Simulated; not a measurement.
# ZnSiAg2Se4 (element-swapped structure): how the settings move a single-point run, part 2 of 2

Question: which choices in the input matter for ZnSiAg2Se4 (element-swapped structure)?

Reference level DFT PBE, plane waves, PAW, scalar-relativistic, no spin polarisation.

## 5. Variant: spin_polarized true, xc pbesol

File input.yaml:

```yaml
crystal:
  lattice:
    - [0.0, 5.736962, 0.0]
    - [5.736962, 0.0, 0.0]
    - [2.868481, 2.868481, -5.647396]
  atoms:
    - { symbol: Ag, position: [0.25, 0.75, 0.5] }
    - { symbol: Ag, position: [0.75, 0.25, 0.5] }
    - { symbol: Si, position: [0.5, 0.5, 0.0] }
    - { symbol: Zn, position: [0.0, 0.0, 0.0] }
    - { symbol: Se, position: [0.3794, 0.3794, 0.7526] }
    - { symbol: Se, position: [0.6206, 0.132, 0.2474] }
    - { symbol: Se, position: [0.868, 0.868, 0.7526] }
    - { symbol: Se, position: [0.132, 0.6206, 0.2474] }
  symmetry: { tolerance: 0.0003 }
kpoints:
  mp_grid: { grid: [4, 4, 4], shift: [0, 0, 0] }
magnetization:
  spin_polarized: true
scf:
  occupations: { method: fermi_dirac }
hamiltonian:
  pseudopotentials: { kind: paw }
  xc: pbesol
basis:
  ecutwfc: 420
output:
  forces: true
  stress: true
  eigenvalues: true
```

The run is started by

```
$ dft run input.yaml --threads 1 --pin off --max-ram 2560MiB --backend cpu --events-out ev --progress --plain --runs-dir out
```

What it wrote:

```text
Warning: RAYON_NUM_THREADS=1 ignored (pool sized by the plan → 1); use --threads N
Engine: dft, aarch64-unknown-linux-gnu
Pseudopotentials: kind: paw
Pseudopotential: Ag, paw, valence charge 19, recommended cutoff 420 eV (normal), Ag.paw
Pseudopotential: Si, paw, valence charge 4, recommended cutoff 420 eV (normal), Si.paw
Pseudopotential: Zn, paw, valence charge 12, recommended cutoff 420 eV (normal), Zn.paw
Pseudopotential: Se, paw, valence charge 16, recommended cutoff 420 eV (normal), Se.paw
Functional definition: PBEsol
  exchange = pbesol_x
  correlation = pbesol_c
Crystal: 8 atoms, lattice volume = 185.871 Å³
Basis set: ecut = 420 eV, 3675 PW (Γ), exchange–correlation on 80×80×96 points (8 copies of the dense FFT grid, shifted against one another)
Bands: 71, of which v1, the nominal top of the filled ones, is band 59 counted from 1 (58 counted from 0)
Symmetry: 8 space group operations
Space group: I-42m (ITA 121), of the structure as read, at distance tolerance 1.7e-3 Å
k-points: 13 of 64 (time reversal used)
Non-local potential: Ag, projectors of the file, l = 0: 3, l = 1: 2, l = 2: 2, l = 3: 1
Non-local potential: Si, projectors of the file, l = 0: 2, l = 1: 2, l = 2: 2
Non-local potential: Zn, projectors of the file, l = 0: 2, l = 1: 2, l = 2: 3, l = 3: 1
Non-local potential: Se, projectors of the file, l = 0: 2, l = 1: 2, l = 2: 3, l = 3: 1
PAW form: soft (Blöchl's): semilocal exchange-correlation on the pseudo side does not see the compensation charge
PAW frozen core: Ag, regenerated for the run's functional, and the local potential with it (the file was generated under x = pbe(κ = 0.804, μ = 0.2195149727645171), c = pbe(β = 0.06672455060314922))
PAW frozen core: Si, regenerated for the run's functional, and the local potential with it (the file was generated under x = pbe(κ = 0.804, μ = 0.2195149727645171), c = pbe(β = 0.06672455060314922))
PAW frozen core: Zn, regenerated for the run's functional, and the local potential with it (the file was generated under x = pbe(κ = 0.804, μ = 0.2195149727645171), c = pbe(β = 0.06672455060314922))
PAW frozen core: Se, regenerated for the run's functional, and the local potential with it (the file was generated under x = pbe(κ = 0.804, μ = 0.2195149727645171), c = pbe(β = 0.06672455060314922))
PAW one-centre angular grid: Ag, 590 points (default); XC on 64 Gauss nodes
PAW one-centre angular grid: Si, 110 points (default); XC on 64 Gauss nodes
PAW one-centre angular grid: Zn, 590 points (default); XC on 64 Gauss nodes
PAW one-centre angular grid: Se, 590 points (default); XC on 64 Gauss nodes
Initial density: superposition of atomic densities (chi_scale 0.1, normalization cell, long waves kept (reshape's long-wave potential 0.01 eV rms))
Initial wavefunctions: pseudopotential atomic-orbital guess
Functional: x = pbesol(κ = 0.804, μ = 0.12345679012345678), c = pbesol(β = 0.046)
iter 1 solved again at ethr=2.94e-3 eV; its pass at ethr=3.10e-3 eV (dr2=3.47e0 eV) is discarded
SCF iter   1: F=—  HF=-40646.832963 eV  |F-HF|=—  |Δ(HF+E_count)|=         —  Δρ=2.15e-2 (↑2.15e-2 ↓2.15e-2)  dr2=3.47e0  dr2_m=0.00e0  M=0.000 μB ∫|m|=0.000 μB  β_m=0.30  ethr=2.94e-3  ⟨swp⟩=1.7  Hψ=4252  notcnv=0
preconditioner: auto → Resta (q_TF=auto, 2.529 Å⁻¹)  ε∞=5.2  [insulator: Δε(μ)=0.520 eV  Ē_g=10.488 eV  σ=0.100 eV  W_gap=0.65  n_scr=60 (ndim 8)  ℏωp=21.4 eV  f_vac=0.056  D(μ)=0.26/eV (n_scr^D=0)  ε∞_Penn≈5.2]
spin=Collinear: Resta preconditioning applied to the charge; magnetization (m = ρ↑ − ρ↓) channel mixes plain (no charge-response kernel on spin).
SCF iter   2: F=—  HF=-40646.129719 eV  |F-HF|=—  |Δ(HF+E_count)|=   7.03e-1  Δρ=1.29e-2 (↑1.29e-2 ↓1.29e-2)  dr2=1.26e0  dr2_m=0.00e0  M=0.000 μB ∫|m|=0.000 μB  β_m=0.48  ethr=2.94e-3  ⟨swp⟩=2.1  Hψ=1427  notcnv=0
SCF iter   3: F=—  HF=-40642.898055 eV  |F-HF|=—  |Δ(HF+E_count)|=    3.23e0  Δρ=1.66e-2 (↑1.21e-2 ↓1.66e-2)  dr2=7.32e-1  dr2_m=2.59e-1  M=2.830 μB ∫|m|=2.882 μB  ethr=1.06e-3  ⟨swp⟩=2.8  Hψ=1212  notcnv=0  defer=38
Mixer restart at iter 3: flushing history
SCF iter   4: F=—  HF=-40645.538086 eV  |F-HF|=—  |Δ(HF+E_count)|=         —  Δρ=1.35e-2 (↑1.35e-2 ↓1.24e-2)  dr2=1.69e-1  dr2_m=2.42e-1  M=0.054 μB ∫|m|=0.184 μB  β_m=0.48  ethr=6.21e-4  ⟨swp⟩=3.3  Hψ=2685  notcnv=0  defer=66
SCF iter   5: F=—  HF=-40645.661034 eV  |F-HF|=—  |Δ(HF+E_count)|=   1.23e-1  Δρ=7.32e-3 (↑7.32e-3 ↓6.74e-3)  dr2=5.83e-2  dr2_m=6.97e-2  M=0.030 μB ∫|m|=0.116 μB  β_m=0.73  ethr=1.43e-4  ⟨swp⟩=2.0  Hψ=2873  notcnv=0  defer=71
Mixer restart at iter 5: flushing history
SCF iter   6: F=—  HF=-40645.731021 eV  |F-HF|=—  |Δ(HF+E_count)|=         —  Δρ=1.97e-3 (↑1.97e-3 ↓1.97e-3)  dr2=1.83e-2  dr2_m=0.00e0  M=0.000 μB ∫|m|=0.000 μB  β_m=0.73  ethr=4.94e-5  ⟨swp⟩=4.8  Hψ=2195  notcnv=0  defer=26
SCF iter   7: F=—  HF=-40645.734113 eV  |F-HF|=—  |Δ(HF+E_count)|=   3.09e-3  Δρ=2.44e-3 (↑2.44e-3 ↓2.44e-3)  dr2=2.53e-2  dr2_m=0.00e0  M=0.000 μB ∫|m|=0.000 μB  β_m=0.53  ethr=1.55e-5  ⟨swp⟩=3.0  Hψ=1594  notcnv=0  defer=36
SCF iter   8: F=—  HF=-40645.717895 eV  |F-HF|=—  |Δ(HF+E_count)|=   1.62e-2  Δρ=3.29e-4 (↑3.29e-4 ↓3.29e-4)  dr2=1.04e-3  dr2_m=0.00e0  M=0.000 μB ∫|m|=0.000 μB  β_m=0.77  ethr=1.55e-5  ⟨swp⟩=2.0  Hψ=1260  notcnv=0  defer=36
SCF iter   9: F=—  HF=-40645.718257 eV  |F-HF|=—  |Δ(HF+E_count)|=   3.62e-4  Δρ=5.98e-5 (↑5.98e-5 ↓5.98e-5)  dr2=3.39e-5  dr2_m=0.00e0  M=0.000 μB ∫|m|=0.000 μB  β_m=0.89  ethr=8.77e-7  ⟨swp⟩=2.0  Hψ=1452  notcnv=0  defer=30
SCF iter  10: F=—  HF=-40645.718300 eV  |F-HF|=—  |Δ(HF+E_count)|=   4.24e-5  Δρ=4.03e-5 (↑4.03e-5 ↓4.03e-5)  dr2=1.30e-5  dr2_m=0.00e0  M=0.000 μB ∫|m|=0.000 μB  β_m=0.72  ethr=2.87e-8  ⟨swp⟩=2.0  Hψ=1629  notcnv=0  defer=30
SCF iter  11: F=—  HF=-40645.718294 eV  |F-HF|=—  |Δ(HF+E_count)|=   5.53e-6  Δρ=9.30e-6 (↑9.30e-6 ↓9.30e-6)  dr2=7.57e-7  dr2_m=0.00e0  M=0.000 μB ∫|m|=0.000 μB  β_m=0.86  ethr=1.10e-8  ⟨swp⟩=2.0  Hψ=1627  notcnv=0  defer=30
SCF iter  12: F=—  HF=-40645.718295 eV  |F-HF|=—  |Δ(HF+E_count)|=   8.52e-7  Δρ=4.69e-6 (↑4.69e-6 ↓4.69e-6)  dr2=1.60e-7  dr2_m=0.00e0  M=0.000 μB ∫|m|=0.000 μB  β_m=0.79  ethr=6.42e-10  ⟨swp⟩=2.0  Hψ=1554  notcnv=0  defer=30
SCF iter  13: F=-40645.718295 eV  HF=-40645.718295 eV  |F-HF|=1.14e-8  |Δ(HF+E_count)|=   1.63e-8  Δρ=2.55e-6 (↑2.55e-6 ↓2.55e-6)  dr2=5.16e-8  dr2_m=0.00e0  M=0.000 μB ∫|m|=0.000 μB  ethr=8.47e-11  ⟨swp⟩=9.6  Hψ=3875  notcnv=0
SCF 1 converged in 13 iterations: F = -40645.718295 eV  dr2 = 5.16e-8
SCF converged after 13 iterations
Magnetization: 0.0000 μB (59.0000 up, 59.0000 down)
Absolute magnetization: 0.0000 μB (∫|ρ↑−ρ↓|)
Spin contamination: 0.0000 ħ² per cell (⟨S²⟩ above its minimum at these occupations)
Per-site moments (μB) at R_I (Å): [(0.0, 1.0230685671078832), (0.0, 1.0230685671078832), (0.0, 1.0003188707664543), (0.0, 1.0317370525238756), (0.0, 1.0003188707664543), (0.0, 1.0003188707664545), (0.0, 1.0003188707664543), (0.0, 1.0003188707664545)]
Free energy (F): -40645.718295 eV
Harris-Foulkes:  -40645.718295 eV  (|F-HF|=1.14e-8)
Internal energy: -40645.703287 eV  (E = F + TS)
E sigma→0 (E₀):  -40645.710791 eV
Entropy (-TS):   -0.015008 eV (-1.876 meV/atom)
Fermi energy:    8.694263 eV
--- Per-component energies (eV) ---
  E_band       = -2273.585973
  E_kinetic    = 1702.289866
  E_local      = -18914.082445  (includes V_loc(G=0)·N_el)
  E_nonlocal   = -1562.249755
  E_hartree    = 8907.036930
  E_xc         = -970.065015
  E_vxc        = -959.355526  (∫ρ·V_xc dr)
  E_paw        = -17433.067268  (= ΣΔE_a)
  E_vpaw       = -354.280804  (= ΣTr[D̂ρ^β])
  E_aug_tail   = -0.002164  (compensation charges beyond the density's cutoff)
  E_ewald      = -12381.071631
  E_core_change = 5.508195  (= ΣΔE_core)
  E_smearing   = -0.015008  (= −TS)
  E_closure    = 0.000000  (closes the sum)
  Σ components = -40645.718295   (vs F -40645.718295, Δ=0.00e0)
--- Forces (eV/Å), atoms counted from 1 ---
  atom   1  Ag     0.00000000    -0.00000000     0.00000000
  atom   2  Ag    -0.00000000     0.00000000     0.00000000
  atom   3  Si    -0.00000000     0.00000000     0.00000000
  atom   4  Zn     0.00000000     0.00000000     0.00000000
  atom   5  Se     0.47927688     0.47927688    -1.30132826
  atom   6  Se     0.47927688    -0.47927688     1.30132826
  atom   7  Se    -0.47927688    -0.47927688    -1.30132826
  atom   8  Se    -0.47927688     0.47927688     1.30132826
  max |Σ_I F_I| component: 2.78e-16 eV/Å
--- Stress (GPa, compression-positive) ---
        0.704217       0.000000       0.000000
        0.000000       0.704217       0.000000
        0.000000       0.000000       1.900039
  P = ⅓ Tr σ = 1.1028 GPa (11.028 kbar)
--- Band table (eV; the first three rows and the last of 26) ---
  k-point 0 ↑: bands = ["-82.8297", "-82.8296", "-46.3759", "-46.3759", "-46.3751", "-46.3751", "-46.3303", "-46.3300", "-39.3726", "-39.3723", "-39.3722", "-39.3722", "-39.3485", "-39.3484", "-39.3482", "-39.3482", "-39.3220", "-39.3220", "-39.3219", "-39.3219", "-39.2393", "-39.2390", "-39.2388", "-39.2388", "-39.2364", "-39.2361", "-39.2361", "-39.2359", "-5.7414", "-4.5974", "-4.5974", "-4.5828", "0.4597", "1.4642", "1.4642", "1.4675", "1.5674", "1.5730", "2.9190", "2.9581", "3.5103", "3.5103", "3.7750", "3.8053", "3.8648", "3.9938", "3.9938", "4.6631", "4.8499", "5.0709", "5.0709", "5.1448", "5.6874", "5.7126", "5.7126", "5.9361", "8.2766", "8.4739", "8.6031", "8.6031", "10.2543", "11.5598", "11.9172", "11.9721", "11.9721", "13.5266", "13.5434", "13.5434", "15.3958", "15.3958", "15.4358"]
  k-point 1 ↑: bands = ["-82.8297", "-82.8296", "-46.3759", "-46.3759", "-46.3751", "-46.3751", "-46.3302", "-46.3300", "-39.3726", "-39.3723", "-39.3722", "-39.3722", "-39.3485", "-39.3484", "-39.3482", "-39.3482", "-39.3221", "-39.3219", "-39.3219", "-39.3219", "-39.2394", "-39.2389", "-39.2388", "-39.2388", "-39.2364", "-39.2361", "-39.2361", "-39.2359", "-5.6216", "-4.7507", "-4.5992", "-4.5992", "0.4318", "1.4575", "1.4645", "1.4645", "1.5551", "1.5724", "2.6985", "3.3923", "3.3923", "3.3967", "3.5913", "3.9097", "3.9408", "3.9827", "3.9827", "4.6635", "5.1053", "5.1791", "5.2661", "5.2661", "5.3700", "6.0318", "6.0318", "6.3777", "7.0565", "8.1446", "8.1446", "9.6407", "10.2400", "11.2938", "11.2938", "11.2987", "12.0895", "13.4324", "13.5128", "13.6655", "13.6655", "16.0484", "16.8160"]
  k-point 2 ↑: bands = ["-82.8297", "-82.8296", "-46.3759", "-46.3759", "-46.3750", "-46.3750", "-46.3302", "-46.3300", "-39.3726", "-39.3723", "-39.3722", "-39.3722", "-39.3485", "-39.3484", "-39.3482", "-39.3482", "-39.3222", "-39.3219", "-39.3219", "-39.3218", "-39.2395", "-39.2389", "-39.2388", "-39.2388", "-39.2363", "-39.2361", "-39.2361", "-39.2359", "-5.4275", "-4.9916", "-4.6009", "-4.6009", "0.4079", "1.4353", "1.4650", "1.4650", "1.5423", "1.5735", "2.6246", "3.3043", "3.3043", "3.4612", "3.7298", "3.9449", "3.9449", "3.9574", "4.4562", "4.5331", "4.6638", "5.0869", "5.5524", "5.5524", "5.8662", "6.1976", "6.3520", "6.3520", "6.8228", "7.6799", "7.6799", "9.9800", "10.2535", "10.5848", "10.5848", "11.0891", "12.4605", "12.7493", "13.4686", "14.3127", "14.3127", "15.6570", "16.1798"]
  k-point 12 ↓: bands = ["-82.8296", "-82.8296", "-46.3759", "-46.3759", "-46.3750", "-46.3750", "-46.3301", "-46.3301", "-39.3725", "-39.3723", "-39.3723", "-39.3723", "-39.3483", "-39.3483", "-39.3483", "-39.3483", "-39.3220", "-39.3220", "-39.3219", "-39.3217", "-39.2392", "-39.2392", "-39.2388", "-39.2387", "-39.2361", "-39.2361", "-39.2361", "-39.2361", "-5.2053", "-4.8233", "-4.7924", "-4.7924", "0.5318", "1.4463", "1.4463", "1.5167", "1.5283", "1.5943", "2.4646", "2.9817", "2.9817", "3.5557", "3.6047", "3.8974", "3.8974", "4.2355", "4.2618", "4.2618", "4.5166", "4.7100", "4.7100", "6.1171", "6.1171", "6.1880", "6.2492", "7.2842", "7.2842", "8.0360", "8.2723", "9.3391", "9.8502", "11.9528", "11.9528", "12.7168", "13.0212", "13.0212", "13.2305", "14.7593", "14.7593", "14.9080", "15.3306"]
```

Wall time 21 s (1 thread of Arm Neoverse V2, shared host); peak memory 0.58 GiB.

A change of functional puts the total energy on another scale; the pressure goes from 4.5 to 1.1 GPa and the largest force goes from 1.64 to 1.47 eV/Å. The spin polarisation changed too.

## 6. Changed: n_extra_bands 8, ecutwfc 22.0 Ry

File input.yaml:

```yaml
crystal:
  lattice:
    - [0.0, 5.736962, 0.0]
    - [5.736962, 0.0, 0.0]
    - [2.868481, 2.868481, -5.647396]
  atoms:
    - { symbol: Ag, position: [0.25, 0.75, 0.5] }
    - { symbol: Ag, position: [0.75, 0.25, 0.5] }
    - { symbol: Si, position: [0.5, 0.5, 0.0] }
    - { symbol: Zn, position: [0.0, 0.0, 0.0] }
    - { symbol: Se, position: [0.3794, 0.3794, 0.7526] }
    - { symbol: Se, position: [0.6206, 0.132, 0.2474] }
    - { symbol: Se, position: [0.868, 0.868, 0.7526] }
    - { symbol: Se, position: [0.132, 0.6206, 0.2474] }
  symmetry: { tolerance: 0.0003 }
kpoints:
  mp_grid: { grid: [4, 4, 4], shift: [0, 0, 0] }
magnetization:
  spin_polarized: false
scf:
  occupations: { method: fermi_dirac }
  n_extra_bands: 8
hamiltonian:
  pseudopotentials: { kind: paw }
  xc: pbe
basis:
  ecutwfc: "22.0 Ry"
output:
  forces: true
  stress: true
  eigenvalues: true
  write_density: true
  write_potential: true
  elf: true
  volumetric_format: npy
```

The run is started by

```
$ dft run input.yaml --threads 1 --pin off --max-ram 2560MiB --backend cpu --events-out ev --progress --plain --runs-dir out
```

What it wrote (excerpt; [...] marks lines left out):

```text
Warning: basis.ecutwfc = 299.325248705868 eV is below the records' recommended 420 eV, and the density's cutoff is lower with it unless basis.ecutrho_ratio is high enough to keep the records' density cutoff: compare with a run at a higher cutoff
Warning: RAYON_NUM_THREADS=1 ignored (pool sized by the plan → 1); use --threads N
scf.n_extra_bands = 8 over 59 filled bands (N_el = 118.0): the run solves 67 bands
[...]
[... 6 set-up lines as earlier in the session ...]
[...]
Crystal: 8 atoms, lattice volume = 185.871 Å³
[...]
SCF iter   8: F=-41013.793825 eV  HF=-41013.793825 eV  |F-HF|=5.68e-8  |Δ(HF+E_count)|=   2.60e-7  Δρ=6.43e-6  dr2=8.98e-8  ethr=8.47e-11  ⟨swp⟩=8.9  Hψ=6160  notcnv=0
[...]
SCF converged after 8 iterations
Free energy (F): -41013.793825 eV
[...]
E sigma→0 (E₀):  -41013.786792 eV
Entropy (-TS):   -0.014066 eV (-1.758 meV/atom)
Fermi energy:    8.837949 eV
[...]
--- Forces (eV/Å), atoms counted from 1 ---
  atom   1  Ag    -0.00000000     0.00000000     0.00000000
  atom   2  Ag    -0.00000000    -0.00000000     0.00000000
  atom   3  Si    -0.00000000     0.00000000     0.00000000
  atom   4  Zn     0.00000000     0.00000000     0.00000000
  atom   5  Se     0.54009788     0.54009788    -1.45309248
  atom   6  Se     0.54009788    -0.54009788     1.45309248
  atom   7  Se    -0.54009788    -0.54009788    -1.45309248
  atom   8  Se    -0.54009788     0.54009788     1.45309248
[...]
--- Stress (GPa, compression-positive) ---
        4.196150       0.000000       0.000000
        0.000000       4.196150       0.000000
        0.000000       0.000000       5.415029
  P = ⅓ Tr σ = 4.6024 GPa (46.024 kbar)
--- Band table (eV; the first three rows and the last of 13) ---
[...]
```

Wall time 12 s (1 thread of Arm Neoverse V2, shared host); peak memory 0.4 GiB.

Changing the band count and cutoff moves the energy by +61.8 meV/atom. The lower cutoff gives the higher energy: the smaller basis describes the state less well. The log warns that the cutoff is under what these potentials recommend, so the shift is basis error. Cost: 12 s against 18 s. These settings are too coarse to quote as the system's properties.

## 7. Side by side

The summary covers parts 1 to 2.

```csv
run,ending,energy change,pressure (GPa),gap (eV),force (eV/Å),cycles,time
reference,converged,0,4.5,0.00,1.64,8,18 s
"1: hubbard.sites [{species: Ag, l: d, u_eff: 5.0}], hubbard.double_counting fll",converged,+80.7 meV/atom (U changed: no physical gain or loss),5.2,0.26,1.93,10,18 s
2: n_extra_bands 4,converged,0.0 meV/atom,4.5,0.00,1.64,8,16 s
"3: spin_polarized true, xc pbesol",converged,not comparable,1.1,0.00,1.47,13,21 s
"4: n_extra_bands 8, ecutwfc 22.0 Ry",converged,+61.8 meV/atom,4.6,0.00,1.64,8,12 s
```

Times don't compare one to one where runs were asked for different outputs or read a saved state (see the inputs); cycles may leave out searches for a lower state.

Residual by cycle in the longest SCF loop of each run; runs are numbered as in the table. The quantity is the density residual dr2, in eV.

```csv
cycle,reference,run 1,run 2,run 3,run 4
1,0.00178,4.13,0.00163,3.47,0.00576
2,5.0e-4,0.573,5.0e-4,1.26,0.00696
3,1.5e-4,0.181,1.3e-4,0.732,0.00102
4,2.7e-5,0.0326,2.8e-5,0.169,1.8e-4
5,5.7e-6,0.00424,7.1e-6,0.0583,1.8e-5
6,1.2e-6,2.7e-4,1.4e-6,0.0183,3.6e-6
8,1.3e-8,3.1e-6,1.6e-8,0.00104,9.0e-8
9,-,3.6e-7,-,3.4e-5,-
10,-,7.1e-8,-,1.3e-5,-
11,-,-,-,7.6e-7,-
12,-,-,-,1.6e-7,-
13,-,-,-,5.2e-8,-
```

What this shows: Of the converged runs whose energies compare with the reference's, «n_extra_bands 8, ecutwfc 22.0 Ry» moves the energy most (+61.8 meV/atom). Run 4 ran under the cutoff that the potentials recommend, as the log warns, so basis error is mixed into its values. A changed U is a change of model: its shifts are not errors of convergence.

Caveats on the reference run: its mesh is coarse for a cell with so small a gap or none; the cell is far from equilibrium (5 GPa, forces up to 1.6 eV/Å), so its values aren't those of the relaxed material; the structure is made up and not relaxed.
